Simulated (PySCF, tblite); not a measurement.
# C4H13BrGeN2O2Si, a complex of two parts: infrared bands, interaction energy, NMR shifts, core binding energies and electronic excitations, part 3 of 4

tblite 0.8.0 and PySCF 2.14.0. Atoms count from 0, parts from 1.

## 6. Core-electron binding energies: SCAN, X2C

The job: settings as JSON, then the geometry in Å.

```
{"job": {"kind": "xps", "holes": 3}, "charge": 0, "multiplicity": 1, "parts": [{"atoms": "0-14", "charge": 0, "multiplicity": 1}, {"atoms": "15-23", "charge": 0, "multiplicity": 1}]}
C      2.365164     0.715133     0.158946
C      1.122426     0.402025    -0.614540
O      0.961703     0.724312    -1.789932
N      0.127072    -0.243939    -0.001463
Si    -1.333240    -0.475158    -0.935135
C     -2.412984    -1.373451     0.343372
N     -1.947592    -1.589159     1.492353
H      2.285687     1.749467     0.493355
H      2.479037     0.065106     1.021962
H      3.233772     0.637401    -0.490003
H      0.194328    -0.511964     0.969432
H     -1.953777     0.798420    -1.296263
H     -1.067992    -1.334790    -2.085852
H     -3.420860    -1.682323     0.035839
H     -2.562984    -2.076584     2.145822
C     -0.805009     3.875309    -0.159549
O      0.342308     3.236318    -0.666651
Ge     0.867564     3.155618    -2.351601
Br     0.627599     5.328696    -3.098989
H     -1.697474     3.264757    -0.320078
H     -0.653827     4.004311     0.913962
H     -0.961455     4.858986    -0.613832
H     -0.019640     2.411011    -3.306407
H      2.345906     2.953850    -2.260185
```

With the program's defaults for keys left out, this is: delta-SCF UKS SCAN, pcX-2 on the ionised atom, pcseg-1 elsewhere, spin-free X2C.

The log of the run:

```text
ground state, core basis on atom 1 (C), 280 functions
  cycle   1  E = -5402.63531583  |g| = 1.04e+00
  cycle   2  E = -5401.77689369  |g| = 2.25e+00
  cycle   3  E = -5402.81954933  |g| = 4.14e-01
  cycle   4  E = -5402.85567933  |g| = 1.41e-01
  cycle   5  E = -5402.85872541  |g| = 8.59e-02
  cycle   6  E = -5402.86028801  |g| = 2.08e-02
  cycle   7  E = -5402.86037049  |g| = 7.84e-03
  cycle   8  E = -5402.86038031  |g| = 2.56e-03
  cycle   9  E = -5402.86038387  |g| = 1.25e-03
  cycle  10  E = -5402.86038285  |g| = 3.30e-04
  E(ground) = -5403.19365536 Eh
hole in C 1s of atom 1
  cycle   1  E = -5391.49794934  |g| = 1.51e+00
  cycle   2  E = -5386.64813451  |g| = 2.97e+00
  cycle   3  E = -5391.60190659  |g| = 8.43e-01
  cycle   4  E = -5391.93047128  |g| = 5.54e-01
  cycle   5  E = -5391.71085935  |g| = 6.39e-01
  cycle   6  E = -5392.03760062  |g| = 2.19e-01
  cycle   7  E = -5392.05280322  |g| = 1.37e-01
  cycle   8  E = -5392.06481970  |g| = 3.88e-02
  cycle   9  E = -5392.06329646  |g| = 5.26e-02
  cycle  10  E = -5392.06552193  |g| = 1.36e-02
  cycle  11  E = -5392.06569004  |g| = 5.02e-03
  cycle  12  E = -5392.06570165  |g| = 3.71e-03
  cycle  13  E = -5392.06571771  |g| = 1.35e-03
  cycle  14  E = -5392.06572008  |g| = 8.13e-04
  cycle  15  E = -5392.06571491  |g| = 1.11e-03
  cycle  16  E = -5392.06572006  |g| = 3.51e-04
  E(ion) = -5392.39763837 Eh   <S^2> = 0.8476   hole on atom = 1.000   binding energy = 293.775 eV
ground state, core basis on atom 2 (O), 280 functions
  cycle   1  E = -5402.88170776  |g| = 1.01e-01
  cycle   2  E = -5402.87975407  |g| = 1.10e-01
  cycle   3  E = -5402.88096041  |g| = 7.67e-02
  cycle   4  E = -5402.88207294  |g| = 1.00e-02
  cycle   5  E = -5402.88209648  |g| = 1.33e-03
  cycle   6  E = -5402.88209752  |g| = 6.57e-04
  cycle   7  E = -5402.88209464  |g| = 1.71e-04
  E(ground) = -5403.21276677 Eh
hole in O 1s of atom 2
  cycle   1  E = -5382.29650256  |g| = 2.23e+00
  cycle   2  E = -5380.05866686  |g| = 2.56e+00
  cycle   3  E = -5382.54212778  |g| = 9.71e-01
  cycle   4  E = -5383.09426722  |g| = 3.71e-01
  cycle   5  E = -5383.11047809  |g| = 2.88e-01
  cycle   6  E = -5383.14084258  |g| = 8.36e-02
  cycle   7  E = -5383.14361708  |g| = 1.79e-02
  cycle   8  E = -5383.14374713  |g| = 8.58e-03
  cycle   9  E = -5383.14377654  |g| = 4.23e-03
  cycle  10  E = -5383.14378588  |g| = 9.91e-04
  cycle  11  E = -5383.14378830  |g| = 4.48e-04
  E(ion) = -5383.47553266 Eh   <S^2> = 0.7633   hole on atom = 1.000   binding energy = 537.077 eV
ground state, core basis on atom 16 (O), 280 functions
  cycle   1  E = -5402.88382032  |g| = 1.19e-01
  cycle   2  E = -5402.87857109  |g| = 1.82e-01
  cycle   3  E = -5402.88434066  |g| = 5.59e-02
  cycle   4  E = -5402.88488205  |g| = 1.94e-02
  cycle   5  E = -5402.88497137  |g| = 3.81e-03
  cycle   6  E = -5402.88497344  |g| = 9.74e-04
  cycle   7  E = -5402.88497484  |g| = 2.08e-04
  E(ground) = -5403.21656115 Eh
hole in O 1s of atom 16
  cycle   1  E = -5382.29739672  |g| = 2.24e+00
  cycle   2  E = -5379.28034763  |g| = 2.85e+00
  cycle   3  E = -5379.72522847  |g| = 1.73e+00
  cycle   4  E = -5382.79936744  |g| = 6.75e-01
  cycle   5  E = -5383.10895254  |g| = 2.58e-01
  cycle   6  E = -5383.12100813  |g| = 2.33e-01
  cycle   7  E = -5383.14222435  |g| = 6.98e-02
  cycle   8  E = -5383.14434617  |g| = 1.72e-02
  cycle   9  E = -5383.14445996  |g| = 6.09e-03
  cycle  10  E = -5383.14447367  |g| = 3.91e-03
  cycle  11  E = -5383.14447887  |g| = 1.49e-03
  cycle  12  E = -5383.14448493  |g| = 6.26e-04
  cycle  13  E = -5383.14447901  |g| = 3.16e-04
  E(ion) = -5383.47567071 Eh   <S^2> = 0.7625   hole on atom = 1.000   binding energy = 537.177 eV

== part 1 alone, relaxed ==
ground state, core basis on atom 1 (C), 173 functions
  cycle   1  E = -593.73379897  |g| = 8.48e-01
  cycle   2  E = -593.06644664  |g| = 1.92e+00
  cycle   3  E = -593.84837195  |g| = 3.98e-01
  cycle   4  E = -593.88265814  |g| = 1.06e-01
  cycle   5  E = -593.88417288  |g| = 6.48e-02
  cycle   6  E = -593.88515769  |g| = 1.97e-02
  cycle   7  E = -593.88523568  |g| = 7.56e-03
  cycle   8  E = -593.88524805  |g| = 1.25e-03
  cycle   9  E = -593.88525100  |g| = 2.66e-04
  E(ground) = -593.93393484 Eh
hole in C 1s of atom 1
  cycle   1  E = -582.54131212  |g| = 1.51e+00
  cycle   2  E = -579.98146105  |g| = 2.50e+00
  cycle   3  E = -579.88801881  |g| = 1.80e+00
  cycle   4  E = -582.77182765  |g| = 8.54e-01
  cycle   5  E = -581.62569545  |g| = 1.15e+00
  cycle   6  E = -583.04579412  |g| = 3.17e-01
  cycle   7  E = -583.06288997  |g| = 2.52e-01
  cycle   8  E = -583.09031820  |g| = 1.03e-01
  cycle   9  E = -583.09515607  |g| = 4.63e-02
  cycle  10  E = -583.09598640  |g| = 2.21e-02
  cycle  11  E = -583.09625412  |g| = 3.53e-03
  cycle  12  E = -583.09626412  |g| = 1.27e-03
  cycle  13  E = -583.09626545  |g| = 7.16e-04
  cycle  14  E = -583.09626699  |g| = 4.85e-04
  E(ion) = -583.14350732 Eh   <S^2> = 0.7792   hole on atom = 1.000   binding energy = 293.622 eV
ground state, core basis on atom 2 (O), 173 functions
  cycle   1  E = -593.90652245  |g| = 9.89e-02
  cycle   2  E = -593.90491038  |g| = 9.99e-02
  cycle   3  E = -593.90557218  |g| = 8.09e-02
  cycle   4  E = -593.90681425  |g| = 7.99e-03
  cycle   5  E = -593.90682757  |g| = 9.15e-04
  cycle   6  E = -593.90682723  |g| = 6.56e-04
  cycle   7  E = -593.90682810  |g| = 1.32e-04
  E(ground) = -593.95310085 Eh
hole in O 1s of atom 2
  cycle   1  E = -573.33885564  |g| = 2.23e+00
  cycle   2  E = -571.51171332  |g| = 2.44e+00
  cycle   3  E = -571.37067109  |g| = 1.77e+00
  cycle   4  E = -573.99031867  |g| = 6.40e-01
  cycle   5  E = -574.06307939  |g| = 4.84e-01
  cycle   6  E = -574.17122500  |g| = 1.07e-01
  cycle   7  E = -574.17623001  |g| = 2.56e-02
  cycle   8  E = -574.17648262  |g| = 1.39e-02
  cycle   9  E = -574.17655746  |g| = 6.06e-03
  cycle  10  E = -574.17657489  |g| = 2.29e-03
  cycle  11  E = -574.17657962  |g| = 6.90e-04
  cycle  12  E = -574.17658036  |g| = 3.21e-04
  E(ion) = -574.22374387 Eh   <S^2> = 0.7651   hole on atom = 1.000   binding energy = 536.863 eV

== part 2 alone, relaxed ==
ground state, core basis on atom 1 (O), 138 functions
  cycle   1  E = -4808.89396345  |g| = 8.13e-01
  cycle   2  E = -4808.12131162  |g| = 2.07e+00
  cycle   3  E = -4809.00492693  |g| = 2.00e-01
  cycle   4  E = -4809.01258409  |g| = 1.11e-01
  cycle   5  E = -4809.01643457  |g| = 2.22e-02
  cycle   6  E = -4809.01657977  |g| = 4.83e-03
  cycle   7  E = -4809.01658490  |g| = 1.57e-03
  cycle   8  E = -4809.01658903  |g| = 4.67e-04
  E(ground) = -4809.29629642 Eh
hole in O 1s of atom 1
  cycle   1  E = -4788.41215027  |g| = 2.23e+00
  cycle   2  E = -4787.63493402  |g| = 2.36e+00
  cycle   3  E = -4789.13376732  |g| = 5.08e-01
  cycle   4  E = -4789.18014401  |g| = 3.22e-01
  cycle   5  E = -4789.24915753  |g| = 7.35e-02
  cycle   6  E = -4789.25239958  |g| = 1.20e-02
  cycle   7  E = -4789.25247690  |g| = 3.22e-03
  cycle   8  E = -4789.25248377  |g| = 9.83e-04
  cycle   9  E = -4789.25248172  |g| = 3.90e-04
  E(ion) = -4789.53165258 Eh   <S^2> = 0.7630   hole on atom = 1.000   binding energy = 537.823 eV
```

It took 2 min on 1 thread of Arm Neoverse V1, shared host; peak memory 1 GiB.

The holes in one table. −ε is the ground-state orbital energy:

| hole | stands for | environment | ΔSCF (eV) | −ε (eV) | ⟨S²⟩ |
| --- | --- | --- | --- | --- | --- |
| C1s on C1 | C1 | carbon bonded to C, N, O | 293.77 | 276.8 | 0.848 |
| O1s on O2 | O2 | oxygen bonded to C | 537.08 | 516.1 | 0.763 |
| O1s on O16 | O16 | oxygen bonded to C, Ge | 537.18 | 516.2 | 0.763 |

What binding changes (parts relaxed alone, same level, their own basis):

| hole | alone (eV) | in the cluster | change (eV) |
| --- | --- | --- | --- |
| C1s on C1 | 293.62 | 293.77 | +0.15 |
| O1s on O2 | 536.86 | 537.08 | +0.21 |
| O1s on O16 | 537.82 | 537.18 | -0.65 |

## 7. Ultraviolet spectrum: CAM-B3LYP/def2-SVP

The job, as its differences from that of step 6:

```diff
@@ -1,2 +1,2 @@
-{"job": {"kind": "xps", "holes": 3}, "charge": 0, "multiplicity": 1, "parts": [{"atoms": "0-14", "charge": 0, "multiplicity": 1}, {"atoms": "15-23", "charge": 0, "multiplicity": 1}]}
+{"job": {"kind": "uv", "xc": "CAM-B3LYP", "basis": "def2-SVP", "nstates": 6, "ntriplets": 2, "ip": false}, "charge": 0, "multiplicity": 1, "parts": [{"atoms": "0-14", "charge": 0, "multiplicity": 1}, {"atoms": "15-23", "charge": 0, "multiplicity": 1}]}
 C      2.365164     0.715133     0.158946
```

Method: TDDFT CAM-B3LYP/def2-SVP, vertical, gas phase, core orbitals frozen in the response.

The log of the run:

```text
coarse grid: 94616 points
cycle   1  E = -5359.7444030407  dE = -2.315e-01  |g| = 1.142e+00  |ddm| = 4.941e+00
cycle   2  E = -5359.5001837787  dE =  2.442e-01  |g| = 1.658e+00  |ddm| = 2.501e+00
cycle   3  E = -5359.9917749616  dE = -4.916e-01  |g| = 1.772e-01  |ddm| = 1.586e+00
cycle   4  E = -5359.9970049796  dE = -5.230e-03  |g| = 8.492e-02  |ddm| = 2.163e-01
cycle   5  E = -5359.9982479331  dE = -1.243e-03  |g| = 2.027e-02  |ddm| = 7.741e-02
cycle   6  E = -5359.9983292715  dE = -8.134e-05  |g| = 7.704e-03  |ddm| = 2.446e-02
cycle   7  E = -5359.9983402253  dE = -1.095e-05  |g| = 1.522e-03  |ddm| = 7.471e-03
cycle   8  E = -5359.9983408514  dE = -6.261e-07  |g| = 6.986e-04  |ddm| = 2.596e-03
final grid: 197112 points
cycle   9  E = -5359.9983507817  dE = -5.927e-08  |g| = 8.017e-04  |ddm| = 1.786e-03
cycle  10  E = -5359.9983507143  dE =  6.740e-08  |g| = 1.014e-03  |ddm| = 1.444e-03
cycle  11  E = -5359.9983509146  dE = -2.002e-07  |g| = 1.038e-04  |ddm| = 8.233e-04
cycle  12  E = -5359.9983509169  dE = -2.342e-09  |g| = 2.729e-05  |ddm| = 9.716e-05
cycle  13  E = -5359.9983509172  dE = -2.738e-10  |g| = 1.354e-05  |ddm| = 6.385e-05
converged SCF energy = -5359.9983509172

Static polarisability (au): isotropic 123.178, principal 101.953 115.333 152.247

Singlet excitations
state   eV       nm        f      main configurations
  1   4.6010    269.5   0.00487   H-2->L 0.69, H-1->L 0.14
  2   5.8779    210.9   0.00228   H-5->L+1 0.44, H-2->L+1 0.10, H-4->L+1 0.10
  3   6.8750    180.3   0.04420   H-4->L 0.46, H-5->L 0.25
  4   7.1876    172.5   0.00686   H-3->L+1 0.45, H-3->L+4 0.09, H-3->L 0.09
  5   7.3266    169.2   0.01355   H-2->L+2 0.18, H-4->L+1 0.11, H->L+1 0.10
  6   7.3625    168.4   0.02719   H->L+3 0.19, H->L+5 0.11, H->L+4 0.11

Triplet excitations (Tamm-Dancoff, eV): 3.6886 5.0727

== part 1 alone, relaxed ==
coarse grid: 13056 points
cycle   1  E = -592.6531897052  dE =  1.030e+00  |g| = 8.963e-01  |ddm| = 3.969e+00
cycle   2  E = -592.4209087720  dE =  2.323e-01  |g| = 1.453e+00  |ddm| = 2.471e+00
cycle   3  E = -592.8202203968  dE = -3.993e-01  |g| = 1.446e-01  |ddm| = 1.669e+00
cycle   4  E = -592.8238387784  dE = -3.618e-03  |g| = 7.039e-02  |ddm| = 1.644e-01
cycle   5  E = -592.8248373486  dE = -9.986e-04  |g| = 1.674e-02  |ddm| = 6.384e-02
cycle   6  E = -592.8248976829  dE = -6.033e-05  |g| = 5.344e-03  |ddm| = 1.776e-02
cycle   7  E = -592.8249045450  dE = -6.862e-06  |g| = 2.200e-03  |ddm| = 7.410e-03
final grid: 121720 points
cycle   8  E = -592.9151383009  dE = -2.155e-05  |g| = 4.540e-03  |ddm| = 1.543e-02
cycle   9  E = -592.9151344472  dE =  3.854e-06  |g| = 6.500e-03  |ddm| = 8.393e-03
cycle  10  E = -592.9151427925  dE = -8.345e-06  |g| = 6.913e-04  |ddm| = 5.379e-03
cycle  11  E = -592.9151428841  dE = -9.151e-08  |g| = 1.913e-04  |ddm| = 7.032e-04
cycle  12  E = -592.9151428916  dE = -7.566e-09  |g| = 7.615e-05  |ddm| = 2.853e-04
cycle  13  E = -592.9151428930  dE = -1.397e-09  |g| = 1.997e-05  |ddm| = 8.356e-05
cycle  14  E = -592.9151428931  dE = -1.116e-10  |g| = 9.600e-06  |ddm| = 3.930e-05
converged SCF energy = -592.9151428931

Static polarisability (au): isotropic 67.162, principal 47.237 74.152 80.098

Singlet excitations
state   eV       nm        f      main configurations
  1   4.5957    269.8   0.00493   H->L 0.71, H-1->L 0.26
  2   5.8091    213.4   0.00072   H-1->L+1 0.54, H->L+1 0.37
  3   6.7499    183.7   0.01143   H-2->L 0.96
  4   7.2557    170.9   0.00048   H-1->L 0.66, H->L 0.25
  5   7.3381    169.0   0.01228   H->L+2 0.62, H->L+3 0.14
  6   7.5846    163.5   0.05583   H-2->L+1 0.66, H->L+3 0.13, H-1->L+2 0.10

Triplet excitations (Tamm-Dancoff, eV): 3.6800 5.0792

== part 2 alone, relaxed ==
coarse grid: 37472 points
cycle   1  E = -4766.9603457716  dE = -1.319e+00  |g| = 7.867e-01  |ddm| = 2.934e+00
cycle   2  E = -4766.8571004559  dE =  1.032e-01  |g| = 1.111e+00  |ddm| = 1.502e+00
cycle   3  E = -4767.0699625682  dE = -2.129e-01  |g| = 9.329e-02  |ddm| = 9.186e-01
cycle   4  E = -4767.0715074438  dE = -1.545e-03  |g| = 4.148e-02  |ddm| = 1.209e-01
cycle   5  E = -4767.0717590855  dE = -2.516e-04  |g| = 5.368e-03  |ddm| = 3.157e-02
cycle   6  E = -4767.0717645972  dE = -5.512e-06  |g| = 1.203e-03  |ddm| = 6.606e-03
final grid: 75392 points
cycle   7  E = -4767.0717159642  dE = -3.453e-07  |g| = 9.154e-04  |ddm| = 2.548e-03
cycle   8  E = -4767.0717160464  dE = -8.213e-08  |g| = 7.686e-04  |ddm| = 1.619e-03
cycle   9  E = -4767.0717161874  dE = -1.410e-07  |g| = 4.837e-05  |ddm| = 7.166e-04
cycle  10  E = -4767.0717161882  dE = -8.404e-10  |g| = 2.078e-05  |ddm| = 8.577e-05
converged SCF energy = -4767.0717161882

Static polarisability (au): isotropic 53.623, principal 45.134 53.534 62.201

Singlet excitations
state   eV       nm        f      main configurations
  1   7.0007    177.1   0.01694   H->L 0.55, H-1->L 0.35
  2   7.1775    172.7   0.01645   H-2->L 0.65, H-1->L 0.20
  3   7.3732    168.2   0.01554   H->L+1 0.55, H-2->L+1 0.13, H-1->L+1 0.13
  4   7.4494    166.4   0.01493   H-1->L 0.32, H->L 0.32, H-2->L 0.12
  5   7.7916    159.1   0.00829   H-1->L+1 0.64, H->L+1 0.21
  6   8.0464    154.1   0.00199   H-3->L 0.46, H-2->L+1 0.41

Triplet excitations (Tamm-Dancoff, eV): 6.4209 6.6141
```

Run time: 3.1 min. Hardware: 1 thread of Arm Neoverse V1, shared host; peak memory 1.6 GiB.

The orbitals next to the gap, with their largest atomic shares:

| orbital | eV | atoms |
| --- | --- | --- |
| HOMO−3 | -8.97 | O16 53 %, Br18 16 %, H19 7 % |
| HOMO−2 | -8.87 | N6 38 %, Br18 16 %, C5 10 % |
| HOMO−1 | -8.78 | Br18 68 %, N6 8 %, O16 7 % |
| HOMO | -8.60 | Br18 80 %, Ge17 5 %, H22 5 % |
| LUMO | 0.32 | C5 41 %, N6 38 %, Si4 10 % |
| LUMO+1 | 1.33 | C1 43 %, O2 13 %, Ge17 9 % |
| LUMO+2 | 1.81 | Si4 39 %, Ge17 10 %, H14 5 % |

With each of the 6 states as a Gaussian band of 0.4 eV half-width at 1/e, the curve within the window shown has maxima at 270 nm (ε 200), 175 nm (ε 2,700) L/(mol cm). Beyond the last state computed it falls off for lack of states. The curve at chosen wavelengths:

nm, ε (L/mol/cm) and a bar:
```
      162       1003 ###########
      168       2192 #########################
      174       2679 ##############################
      180       2401 ###########################
      186       1535 #################
      192        656 #######
      198        217 ##
      203        113 #
      209         98 #
      215         87 #
      221         60 
      227         34 
      233         21 
      239         27 
      245         53 
      251         95 #
      257        143 #
      263        181 ##
      269        197 ##
      274        191 ##
      280        165 ##
      286        128 #
      292         91 #
      298         60 
      304         36 
      310         21
```

Further results of this job:

| property | computed |
| --- | --- |
| dipole moment (D) | 6.38 |
| polarisability (Å³) | 18.25 |
| HOMO–LUMO gap (eV) | 8.91 |
| −ε(HOMO) (eV) | 8.60 |

What binding changes (parts relaxed alone, same level, their own basis):

| part | S1 alone (eV) | f | α alone (Å³) |
| --- | --- | --- | --- |
| 1 | 4.60 | 0.005 | 9.95 |
| 2 | 7.00 | 0.017 | 7.95 |

(Continued in part 4 of 4.)
